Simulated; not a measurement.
# InBi3: one candidate structure, part 2 of 2

Aim: relax InBi3 from this start, Li3N type (P6/mmm, No. 191), and see where it ends.

DFT PBE, scalar-relativistic, plane waves, PAW.

## (4) Relaxing cell and atoms

File input.yaml:

```yaml
crystal:
  lattice:
    - [5.6732587265, 0.0, 0.0]
    - [-2.8366293632, 4.9131861794, 0.0]
    - [0.0, 0.0, 5.8602283375]
  atoms:
    - { symbol: In, position: [0.0, 0.0, 0.0] }
    - { symbol: Bi, position: [0.0, 0.0, 0.5] }
    - { symbol: Bi, position: [0.3333333333, 0.6666666667, 0.0] }
    - { symbol: Bi, position: [0.6666666667, 0.3333333333, 0.0] }
basis:
  ecutwfc: 420
kpoints:
  mp_grid: { grid: [12, 12, 8] }
hamiltonian:
  xc: pbe
scf:
  occupations: { method: gaussian, width: 0.1 }
output:
  forces: true
  stress: true
  eigenvalues: true
relax:
  adjacent_minimum: "off"
  f_tol: 0.01
  max_steps: 80
  cell: { stress_tol: 0.05 }
```

Started as:

```sh
$ dft run input.yaml --threads 1 --pin off --max-ram 2560MiB --backend cpu --events-out ev --progress --plain --runs-dir out
```

Standard output, cut to the lines that bear on the results:

```text
Warning: RAYON_NUM_THREADS=1 ignored (pool sized by the plan → 1); use --threads N
[...]
Pseudopotentials: kind: paw
Pseudopotential: In, paw, valence charge 13, recommended cutoff 420 eV (normal), In.paw
Pseudopotential: Bi, paw, valence charge 15, recommended cutoff 420 eV (normal), Bi.paw
Functional definition: PBE
[...]
Crystal: 4 atoms, lattice volume = 163.347 Å³
Basis set: ecut = 420 eV, 3223 PW (Γ), exchange–correlation on 80×80×80 points (8 copies of the dense FFT grid, shifted against one another)
Bands: 35, of which v1, the nominal top of the filled ones, is band 29 counted from 1 (28 counted from 0)
Symmetry: 24 space group operations
Space group: P6/mmm (ITA 191), of the structure as read, at distance tolerance 5.5e-5 Å
k-points: 95 of 1152
[...]
SCF iter   1: F=—  HF=-42785.375637 eV  |F-HF|=—  |Δ(HF+E_count)|=         —  Δρ=1.73e-3  dr2=1.48e-2  ethr=1.77e-3  ⟨swp⟩=6.5  Hψ=14746  notcnv=0
[...]
  atom   4  Bi    -0.00000000    -0.00000000     0.00000000
[...]
--- Stress (GPa, compression-positive) ---
        0.002722       0.000000       0.000000
       -0.000000       0.002722       0.000000
        0.000000       0.000000       0.010751
  P = ⅓ Tr σ = 0.0054 GPa (0.054 kbar)
--- Band table (eV; the first three rows and the last of 95) ---
[...]
--- Relaxed structure (3 steps of the walk, 3 accepted, 1 SCFs on fresh bases) ---
  F+E_penalty+E_count = -42785.37588743 eV   max|allowed force component| = 2.544e-17 eV/Å   (the final SCF, on the basis selected at the relaxed cell)
  cell:  # Å, volume = 163.7088 Å³
    - [5.697189392104594, -2.898927669735443e-11, 0.0]
    - [-2.8485946960271917, 4.933910743748297, 0.0]
    - [0.0, 0.0, 5.823984507692864]
  atoms:
    - { symbol: In, position: [1.1862871394130473e-36, 1.2760158022633795e-35, 0.0] }
    - { symbol: Bi, position: [1.2087450799610612e-35, 1.31684830794219e-35, 0.49999999999999994] }
    - { symbol: Bi, position: [0.33333333333333326, 0.6666666666666665, 0.0] }
    - { symbol: Bi, position: [0.6666666666666667, 0.3333333333333332, 0.0] }
```

Wall time 58 s (1 thread of Intel Xeon 6975P-C (Granite Rapids), shared host); peak memory 0.71 GiB.

Step by step:

| step | E - E(step 1) (eV/cell) | largest force component (eV/Å) | pressure (GPa) | volume (Å³) |
| --- | --- | --- | --- | --- |
| 1 | 0.0000 | 0.0000 | 0.11 | 163.35 |
| 2 | -0.0027 | 0.0000 | -0.04 | 164.00 |
| 3 | -0.0028 | 0.0000 | 0.01 | 163.71 |
| 4 | -0.0029 | 0.0000 | 0.01 | 163.71 |

Step 1 is the start. Step 4 repeats the geometry before it on a plane-wave basis chosen anew for that cell, so its energy need not be comparable with the rows above.

|  | before | after | change |
| --- | --- | --- | --- |
| a (Å) | 5.673 | 5.697 | +0.4 % |
| b (Å) | 5.673 | 5.697 | +0.4 % |
| c (Å) | 5.860 | 5.824 | -0.6 % |
| volume (Å³/atom) | 40.84 | 40.93 | +0.2 % |
| shortest distance (Å) | 2.930 | 2.912 | -0.6 % |
| space group (0.01 Å) | P6/mmm | P6/mmm | same |

Forces and stress were held to the start's 24 operations: a distortion of lower symmetry was not tested.

## (5) Results

What follows sums up all 2 parts. Changes of volume or cell count from the first structure of part 1.

Formation energies count from the elements, computed with the same settings in runs not shown here.

| quantity | value |
| --- | --- |
| cell | a = 5.697 Å, b = 5.697 Å, c = 5.824 Å, α = 90.00°, β = 90.00°, γ = 120.00° |
| space group | P6/mmm (No. 191) |
| volume | 40.93 Å³/atom |
| gap on the mesh | none (metal) |
| formation energy from the elements | +0.532 eV/atom |

In words: The space group stayed P6/mmm, and from the first guess the volume went from 32.59 to 40.93 Å³/atom. The formation energy of +0.53 eV/atom is positive, so the elements lie lower than this structure; another structure of the compound can lie lower. The runs treat Bi without spin-orbit coupling.
